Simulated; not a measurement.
**BrCl₂HMg: a reaction over two bond lengths**

How does the energy of BrCl₂HMg change over two coordinates at once? A grid of runs gives the map.

Computed with an electronic-structure code. Level: RKS SPW92 (LDA)/def2-SVP.

### 1 Reference run: BrCl2HMg, relaxed

The input, input.yaml:

```yaml
crystal:
  periodic: [false, false, false]
  atoms:
    - { symbol: Mg, position_ang: [-0.911379, -0.189872, -0.456404] }
    - { symbol: Cl, position_ang: [1.255299, 1.644915, -0.457909] }
    - { symbol: Cl, position_ang: [-2.82576, -0.545476, -1.478077] }
    - { symbol: H, position_ang: [1.507298, 0.374982, 0.716793] }
    - { symbol: Br, position_ang: [0.974543, -1.284449, 1.675697] }
basis:
  gaussian: { orbitals: def2-SVP }
hamiltonian:
  xc: lda
output:
  forces: true
relax:
  f_tol: 0.02
  max_steps: 120
  constraints:
    - { distance: [0, 4] }
    - { distance: [1, 3] }
    - { distance: [0, 1] }
    - { distance: [3, 4] }
  escape_saddle: false
```

Run with:

```console
dft run input.yaml --threads 1 --pin off --max-ram 2560MiB --backend cpu --events-out ev --progress --plain --runs-dir out
```

What it wrote (excerpt; [...] marks lines left out):

```text
Warning: RAYON_NUM_THREADS=1 ignored (pool sized by the plan → 1); use --threads N
[...]
Functional definition: SPW92
[...]
972 factors; their error is unknown
[...]
mean field -100333.58828870 eV, -3687.1913610609 hartree, gradient 5.2e-5 eV, S^2 0.000000; 0 other end points of the search recorded, 0 dependent functions left out
[...]
reference -100333.58832815 eV, -3687.1913625106 hartree; 41, 41 occupied and 50, 50 virtual orbitals, 972 factors
relax step   1: F+E_penalty+E_count = -100333.58828870 eV  Δ(F+E_penalty+E_count) = +0.000e0 eV  max|allowed force component| = 2.697e-1 eV/Å  Δτ_max = 0.0000 Å  (25 SCF iters, accepted)
[...]
relax step   2: F+E_penalty+E_count = -100333.59184378 eV  Δ(F+E_penalty+E_count) = -3.555e-3 eV  max|allowed force component| = 7.257e-2 eV/Å  Δτ_max = 0.0189 Å  (27 SCF iters, accepted)
[...]
relax step   3: F+E_penalty+E_count = -100333.59225778 eV  Δ(F+E_penalty+E_count) = -4.140e-4 eV  max|allowed force component| = 7.656e-3 eV/Å  Δτ_max = 0.0141 Å  (27 SCF iters, accepted)
  distance Mg 0 - Br 4 held at 3.049698 Å   reaction = +1.3173e0 eV/Å
  distance Cl 1 - H 3 held at 1.748187 Å   reaction = +1.7430e0 eV/Å
  distance Mg 0 - Cl 1 held at 2.839179 Å   reaction = +1.3452e0 eV/Å
  distance H 3 - Br 4 held at 1.989230 Å   reaction = +1.4338e0 eV/Å
972 factors; their error is unknown
[...]
mean field -100333.59225778 eV, -3687.1915069221 hartree, gradient 1.1e-5 eV, S^2 0.000000; 1 other end points of the search recorded, 0 dependent functions left out
[...]
reference -100333.59229741 eV, -3687.1915083783 hartree; 41, 41 occupied and 50, 50 virtual orbitals, 972 factors
Total energy: -100333.59229741 eV, -3687.1915083783 hartree
Atom 0 at    -0.917437    -0.193260    -0.461986 Å, force     1.843763     0.397992     0.922579 eV/Å
Atom 1 at     1.249118     1.641670    -0.458841 Å, force    -0.763342    -2.130640     1.173677 eV/Å
Atom 2 at    -2.812314    -0.541743    -1.469781 Å, force    -0.007656    -0.000928    -0.002937 eV/Å
Atom 3 at     1.511403     0.376617     0.718871 Å, force    -0.650185     0.065942    -0.485399 eV/Å
Atom 4 at     0.969232    -1.283185     1.671837 Å, force    -0.422579     1.667633    -1.607920 eV/Å
Dipole moment:     0.028092     0.054081    -0.020332 e Å
```

Wall time 7 s (1 thread of Intel Xeon Platinum 8259CL at 2.50GHz (Skylake/Cascade Lake), shared host); peak memory 0.15 GiB.

Relaxation path:

```
step  energy from step 1 (eV)  largest force component (eV/Å)
   1                   0.0000                          0.2697
   2                  -0.0036                          0.0726
   3                  -0.0040                          0.0077
```

Close pairs (by a distance rule), those that changed most:

```
   bond  before (Å)  after (Å)  change (Å)
Mg1–Cl3       2.199      2.174      -0.025
Mg1–Br5       3.050      3.050      +0.000
```

### 2 Plan of the scan

- distance Cl2–H4 (bond that forms): 13 values from 1.197 to 2.997 Å
- distance Mg1–Cl2 (bond that breaks): 13 values from 2.187 to 3.687 Å

Relaxed at each point: all other coordinates. Energies count from a guessed transition structure relaxed with its forming and breaking bonds held. Points are written as (first, second).

Of the runs on the grid, 3 are shown in the steps below; the others differ only in the two coordinates.

### 3 Grid point (2.453 Å, 2.818 Å)

The input, input.yaml:

```yaml
crystal:
  periodic: [false, false, false]
  atoms:
    - { symbol: Mg, position_ang: [-0.769212, -0.01548, -0.506696] }
    - { symbol: Cl, position_ang: [1.316476, 1.8772, -0.600471] }
    - { symbol: Cl, position_ang: [-2.694787, -0.736061, -1.234459] }
    - { symbol: H, position_ang: [1.46746, 0.009521, 0.982624] }
    - { symbol: Br, position_ang: [0.680063, -1.135081, 1.359105] }
basis:
  gaussian: { orbitals: def2-SVP }
hamiltonian:
  xc: lda
output:
  forces: true
relax:
  f_tol: 0.02
  max_steps: 50
  escape_saddle: false
  constraints: [{ distance: [1, 3] }, { distance: [0, 1] }]
scf:
  lower_state_search: "off"
```

Run with:

```console
dft run input.yaml --threads 1 --pin off --max-ram 2560MiB --backend cpu --events-out ev --progress --plain --runs-dir out
```

What it wrote (excerpt; [...] marks lines left out):

```text
Warning: RAYON_NUM_THREADS=1 ignored (pool sized by the plan → 1); use --threads N
[...]
Functional definition: SPW92
[...]
972 factors; their error is unknown
[...]
mean field -100333.73304354 eV, -3687.1966807031 hartree, gradient 2.9e-6 eV, S^2 0.000000; 0 other end points of the search recorded, 0 dependent functions left out
[...]
reference -100333.73308275 eV, -3687.1966821442 hartree; 41, 41 occupied and 50, 50 virtual orbitals, 972 factors
relax step   1: F+E_penalty+E_count = -100333.73304354 eV  Δ(F+E_penalty+E_count) = +0.000e0 eV  max|allowed force component| = 8.404e-1 eV/Å  Δτ_max = 0.0000 Å  (16 SCF iters, accepted)
[...]
relax step   3: F+E_penalty+E_count = -100333.76090288 eV  Δ(F+E_penalty+E_count) = -3.024e-3 eV  max|allowed force component| = 2.370e-2 eV/Å  Δτ_max = 0.0301 Å  (21 SCF iters, accepted)
[...]
relax step   4: F+E_penalty+E_count = -100333.76125064 eV  Δ(F+E_penalty+E_count) = -3.478e-4 eV  max|allowed force component| = 1.930e-2 eV/Å  Δτ_max = 0.0084 Å  (21 SCF iters, accepted)
  distance Cl 1 - H 3 held at 2.453000 Å   reaction = +6.5329e-1 eV/Å
  distance Mg 0 - Cl 1 held at 2.818000 Å   reaction = +2.0755e0 eV/Å
Total energy: -100333.76128993 eV, -3687.1977187390 hartree
Atom 0 at    -0.777813     0.012710    -0.534855 Å, force     1.552657     1.376379    -0.043957 eV/Å
Atom 1 at     1.329947     1.882154    -0.595311 Å, force    -1.503882    -1.877526     0.474317 eV/Å
Atom 2 at    -2.699751    -0.762857    -1.216557 Å, force     0.001414    -0.004953     0.004882 eV/Å
Atom 3 at     1.496103     0.020444     0.993287 Å, force    -0.050544     0.486799    -0.420174 eV/Å
Atom 4 at     0.651513    -1.152352     1.353539 Å, force     0.000355     0.019301    -0.015068 eV/Å
Dipole moment:     0.156715    -0.464681     0.474270 e Å
Checks for a lower state left out: stability, starts, cluster_reference, orbital_swaps, neighbouring_geometries, increment
```

Wall time 7.8 s (1 thread of Intel Xeon Platinum 8259CL at 2.50GHz (Skylake/Cascade Lake), shared host); peak memory 0.14 GiB.

Step by step:

```
step  energy from step 1 (eV)  largest force component (eV/Å)
   1                   0.0000                          0.8404
   2                  -0.0248                          0.2085
   3                  -0.0279                          0.0237
   4                  -0.0282                          0.0193
```

Close pairs (by a distance rule), those that changed most:

```
   bond  before (Å)  after (Å)  change (Å)
 H4–Br5       1.439      1.489      +0.050
Mg1–Br5       2.614      2.639      +0.025
Mg1–Cl3       2.181      2.182      +0.001
```

Energy on the map's scale: −0.17 eV.

### 4 The run at (1.800 Å, 3.234 Å)

The input, input.yaml:

```yaml
crystal:
  periodic: [false, false, false]
  atoms:
    - { symbol: Mg, position_ang: [-0.906708, -0.372642, -0.31622] }
    - { symbol: Cl, position_ang: [1.516077, 1.768584, -0.379653] }
    - { symbol: Cl, position_ang: [-2.787806, -0.629319, -1.381871] }
    - { symbol: H, position_ang: [1.420725, 0.329485, 0.697335] }
    - { symbol: Br, position_ang: [0.757713, -1.096007, 1.38051] }
basis:
  gaussian: { orbitals: def2-SVP }
hamiltonian:
  xc: lda
output:
  forces: true
relax:
  f_tol: 0.02
  max_steps: 50
  escape_saddle: false
  constraints: [{ distance: [1, 3] }, { distance: [0, 1] }]
scf:
  lower_state_search: "off"
```

Run with:

```console
dft run input.yaml --threads 1 --pin off --max-ram 2560MiB --backend cpu --events-out ev --progress --plain --runs-dir out
```

What it wrote (excerpt; [...] marks lines left out):

```text
Warning: RAYON_NUM_THREADS=1 ignored (pool sized by the plan → 1); use --threads N
[...]
Functional definition: SPW92
[...]
972 factors; their error is unknown
[...]
mean field -100333.80337100 eV, -3687.1992651895 hartree, gradient 6.2e-6 eV, S^2 0.000000; 0 other end points of the search recorded, 0 dependent functions left out
[...]
reference -100333.80341060 eV, -3687.1992666451 hartree; 41, 41 occupied and 50, 50 virtual orbitals, 972 factors
relax step   1: F+E_penalty+E_count = -100333.80337100 eV  Δ(F+E_penalty+E_count) = +0.000e0 eV  max|allowed force component| = 9.072e-2 eV/Å  Δτ_max = 0.0000 Å  (15 SCF iters, accepted)
[...]
relax step   2: F+E_penalty+E_count = -100333.80434710 eV  Δ(F+E_penalty+E_count) = -9.761e-4 eV  max|allowed force component| = 5.786e-3 eV/Å  Δτ_max = 0.0117 Å  (21 SCF iters, accepted)
  distance Cl 1 - H 3 held at 1.800000 Å   reaction = +1.7387e0 eV/Å
  distance Mg 0 - Cl 1 held at 3.234001 Å   reaction = +1.0901e0 eV/Å
Total energy: -100333.80438673 eV, -3687.1993025172 hartree
Atom 0 at    -0.905338    -0.375699    -0.312869 Å, force     0.818251     0.722097    -0.020576 eV/Å
Atom 1 at     1.515616     1.767512    -0.379114 Å, force    -0.905227    -2.108957     1.061791 eV/Å
Atom 2 at    -2.784819    -0.629687    -1.379565 Å, force     0.004621     0.001764     0.001716 eV/Å
Atom 3 at     1.423716     0.329367     0.699446 Å, force     0.085206     1.390881    -1.045594 eV/Å
Atom 4 at     0.750826    -1.091392     1.372203 Å, force    -0.002852    -0.005786     0.002664 eV/Å
Dipole moment:    -0.019557    -0.438414     0.334495 e Å
Checks for a lower state left out: stability, starts, cluster_reference, orbital_swaps, neighbouring_geometries, increment
```

Run time: 3.2 s. Hardware: 1 thread of Intel Xeon Platinum 8259CL at 2.50GHz (Skylake/Cascade Lake), shared host; peak memory 0.14 GiB.

Relaxation path:

```
step  energy from step 1 (eV)  largest force component (eV/Å)
   1                   0.0000                          0.0907
   2                  -0.0010                          0.0058
```

Close pairs (by a distance rule), those that changed most:

```
   bond  before (Å)  after (Å)  change (Å)
Mg1–Br5       2.484      2.469      -0.016
 H4–Br5       1.714      1.710      -0.004
Mg1–Cl3       2.177      2.176      -0.001
```

That is −0.21 eV from the zero.

### 5 The run at (1.515 Å, 2.452 Å)

The input, input.yaml:

```yaml
crystal:
  periodic: [false, false, false]
  atoms:
    - { symbol: Mg, position_ang: [-0.693161, -0.146468, -0.351506] }
    - { symbol: Cl, position_ang: [1.157233, 1.462134, -0.378738] }
    - { symbol: Cl, position_ang: [-2.604373, -0.536042, -1.332082] }
    - { symbol: H, position_ang: [1.337562, 0.345169, 0.628781] }
    - { symbol: Br, position_ang: [0.802742, -1.124697, 1.433647] }
basis:
  gaussian: { orbitals: def2-SVP }
hamiltonian:
  xc: lda
output:
  forces: true
relax:
  f_tol: 0.02
  max_steps: 50
  escape_saddle: false
  constraints: [{ distance: [1, 3] }, { distance: [0, 1] }]
scf:
  lower_state_search: "off"
```

Run with:

```console
dft run input.yaml --threads 1 --pin off --max-ram 2560MiB --backend cpu --events-out ev --progress --plain --runs-dir out
```

What it wrote (excerpt; [...] marks lines left out):

```text
Warning: RAYON_NUM_THREADS=1 ignored (pool sized by the plan → 1); use --threads N
[...]
Functional definition: SPW92
[...]
972 factors; their error is unknown
[...]
mean field -100334.86747258 eV, -3687.2383702014 hartree, gradient 3.9e-6 eV, S^2 0.000000; 0 other end points of the search recorded, 0 dependent functions left out
[...]
reference -100334.86751025 eV, -3687.2383715857 hartree; 41, 41 occupied and 50, 50 virtual orbitals, 972 factors
relax step   1: F+E_penalty+E_count = -100334.86747258 eV  Δ(F+E_penalty+E_count) = +0.000e0 eV  max|allowed force component| = 1.725e-1 eV/Å  Δτ_max = 0.0000 Å  (15 SCF iters, accepted)
[...]
relax step   5: F+E_penalty+E_count = -100334.88479365 eV  Δ(F+E_penalty+E_count) = +7.899e-5 eV  max|allowed force component| = 5.582e-2 eV/Å  Δτ_max = 0.0071 Å  (20 SCF iters, rejected (line search))
[...]
relax step   6: F+E_penalty+E_count = -100334.88495076 eV  Δ(F+E_penalty+E_count) = -7.812e-5 eV  max|allowed force component| = 1.153e-3 eV/Å  Δτ_max = 0.0034 Å  (20 SCF iters, accepted)
  distance Cl 1 - H 3 held at 1.515000 Å   reaction = +1.9101e-1 eV/Å
  distance Mg 0 - Cl 1 held at 2.451999 Å   reaction = +2.2062e-1 eV/Å
Total energy: -100334.88498839 eV, -3687.2390138957 hartree
Atom 0 at    -0.685355    -0.216290    -0.290846 Å, force     0.160894     0.149624    -0.010141 eV/Å
Atom 1 at     1.100369     1.459442    -0.414989 Å, force    -0.130764    -0.287645     0.139951 eV/Å
Atom 2 at    -2.571662    -0.469052    -1.363147 Å, force     0.000982     0.000979    -0.000104 eV/Å
Atom 3 at     1.345969     0.373259     0.612197 Å, force    -0.030483     0.137723    -0.129863 eV/Å
Atom 4 at     0.810681    -1.147263     1.456887 Å, force    -0.000630    -0.000681     0.000157 eV/Å
Dipole moment:     0.386886     0.095947     0.184969 e Å
Checks for a lower state left out: stability, starts, cluster_reference, orbital_swaps, neighbouring_geometries, increment
```

Run time: 12 s. Hardware: 1 thread of Intel Xeon Platinum 8259CL at 2.50GHz (Skylake/Cascade Lake), shared host; peak memory 0.14 GiB.

On the map this point reads −1.29 eV.

### 6 The map

169 points were computed. Energies in eV, from a guessed transition structure relaxed with its forming and breaking bonds held:

```tsv
distance Mg1–Cl2 (bond that breaks) (Å) ↓, distance Cl2–H4 (bond that forms) (Å) →	1.197	1.278	1.389	1.515	1.653	1.800	1.954	2.115	2.281	2.453	2.630	2.811	2.997
3.687	−0.49	−0.72	−0.72	−0.50	−0.17	0.19	0.52	0.82	1.09	1.31	1.51	1.67	1.81
3.532	−0.53	−0.77	−0.77	−0.57	−0.26	0.07	0.38	0.66	0.90	1.11	1.29	1.44	1.57
3.381	−0.58	−0.82	−0.83	−0.65	−0.36	−0.06	0.22	0.47	0.69	0.88	1.05	1.19	1.30
3.234	−0.63	−0.88	−0.91	−0.74	−0.48	−0.21	0.04	0.26	0.46	0.64	0.79	0.92	1.02
3.091	−0.69	−0.94	−0.98	−0.84	−0.61	−0.38	−0.16	0.04	0.22	0.38	0.51	0.63	0.72
2.952	−0.75	−1.00	−1.06	−0.95	−0.76	−0.56	−0.37	−0.19	−0.03	0.11	0.23	0.33	0.41
2.818	−0.80	−1.07	−1.14	−1.06	−0.90	−0.74	−0.58	−0.43	−0.29	−0.17	−0.06	0.02	0.09
2.689	−0.85	−1.12	−1.22	−1.16	−1.04	−0.91	−0.78	−0.66	−0.54	−0.44	−0.35	−0.27	−0.21
2.567	−0.86	−1.14	−1.26	−1.24	−1.16	−1.06	−0.96	−0.86	−0.76	−0.68	−0.60	−0.54	−0.49
2.452	−0.84	−1.13	−1.28	−1.29	−1.25	−1.18	−1.10	−1.03	−0.95	−0.87	−0.81	−0.76	−0.72
2.347	−0.77	−1.07	−1.24	−1.29	−1.28	−1.24	−1.19	−1.13	−1.07	−1.01	−0.95	−0.91	−0.88
2.254	−0.64	−0.96	−1.15	−1.23	−1.24	−1.23	−1.20	−1.16	−1.11	−1.06	−1.02	−0.99	−0.96
2.187	−0.50	−0.82	−1.03	−1.13	−1.17	−1.17	−1.16	−1.13	−1.09	−1.05	−1.02	−0.99	−0.97
```

On the same grid, dipole moment (D):

| distance Mg1–Cl2 (bond that breaks) (Å) ↓, distance Cl2–H4 (bond that forms) (Å) → | 1.197 | 1.278 | 1.389 | 1.515 | 1.653 | 1.800 | 1.954 | 2.115 | 2.281 | 2.453 | 2.630 | 2.811 | 2.997 |
| --- | --- | --- | --- | --- | --- | --- | --- | --- | --- | --- | --- | --- | --- |
| 3.687 | 1.04 | 1.21 | 1.64 | 2.25 | 3.11 | 3.70 | 4.20 | 4.61 | 4.84 | 5.02 | 5.18 | 5.33 | 5.47 |
| 3.532 | 1.05 | 1.13 | 1.49 | 2.16 | 2.76 | 3.32 | 3.81 | 4.18 | 4.58 | 4.62 | 4.80 | 4.98 | 5.14 |
| 3.381 | 1.13 | 1.13 | 1.35 | 1.87 | 2.44 | 2.97 | 3.43 | 3.78 | 4.02 | 4.26 | 4.46 | 4.66 | 4.83 |
| 3.234 | 1.31 | 1.21 | 1.29 | 1.66 | 2.16 | 2.65 | 3.07 | 3.41 | 3.67 | 3.93 | 4.14 | 4.36 | 4.54 |
| 3.091 | 1.57 | 1.37 | 1.30 | 1.53 | 1.95 | 2.39 | 2.78 | 3.11 | 3.38 | 3.65 | 3.86 | 4.11 | 4.27 |
| 2.952 | 1.89 | 1.65 | 1.43 | 1.51 | 1.82 | 2.21 | 2.57 | 2.89 | 3.14 | 3.44 | 3.63 | 3.90 | 4.04 |
| 2.818 | 2.18 | 1.89 | 1.64 | 1.60 | 1.79 | 2.11 | 2.42 | 2.73 | 2.97 | 3.28 | 3.46 | 3.76 | 3.85 |
| 2.689 | 2.49 | 2.21 | 1.89 | 1.75 | 1.84 | 2.08 | 2.35 | 2.63 | 2.86 | 3.16 | 3.33 | 3.52 | 3.79 |
| 2.567 | 2.77 | 2.44 | 2.12 | 1.93 | 1.95 | 2.11 | 2.34 | 2.57 | 2.81 | 3.03 | 3.31 | 3.44 | 3.69 |
| 2.452 | 3.03 | 2.68 | 2.32 | 2.11 | 2.08 | 2.19 | 2.38 | 2.58 | 2.81 | 3.02 | 3.22 | 3.40 | 3.54 |
| 2.347 | 3.22 | 2.87 | 2.51 | 2.29 | 2.23 | 2.30 | 2.43 | 2.62 | 2.83 | 3.13 | 3.22 | 3.39 | 3.51 |
| 2.254 | 3.37 | 3.01 | 2.66 | 2.43 | 2.36 | 2.40 | 2.51 | 2.68 | 2.98 | 3.08 | 3.25 | 3.40 | 3.51 |
| 2.187 | 3.49 | 3.11 | 2.76 | 2.54 | 2.45 | 2.48 | 2.58 | 2.84 | 2.92 | 3.22 | 3.27 | 3.41 | 3.53 |

### 7 What came out

```
               quantity                                                                               value
           lowest point                                                        (1.515 Å, 2.452 Å), −1.29 eV
 highest computed point                                        (2.997 Å, 3.687 Å), 3.10 eV above the lowest
      dipole moment (D)  1.04 at (1.197 Å, 3.687 Å) to 5.47 at (2.997 Å, 3.687 Å); 2.11 at the lowest point
time for the whole task                                                     22 min on 1 thread, shared host
```

What this shows: The lowest computed point is at (1.515 Å, 2.452 Å), −1.29 eV from a guessed transition structure relaxed with its forming and breaking bonds held. The grid shows no other well, apart from its symmetry copies. The highest computed point, (2.997 Å, 3.687 Å), lies 3.10 eV above the lowest. Round the minimum the valley is somewhat tilted: raising the first coordinate shifts the best value of the second coordinate downwards (coupling k₁₂/√(k₁₁k₂₂) about 0.5). The reference is spin-restricted, so regions with a bond pulled apart lie too high.
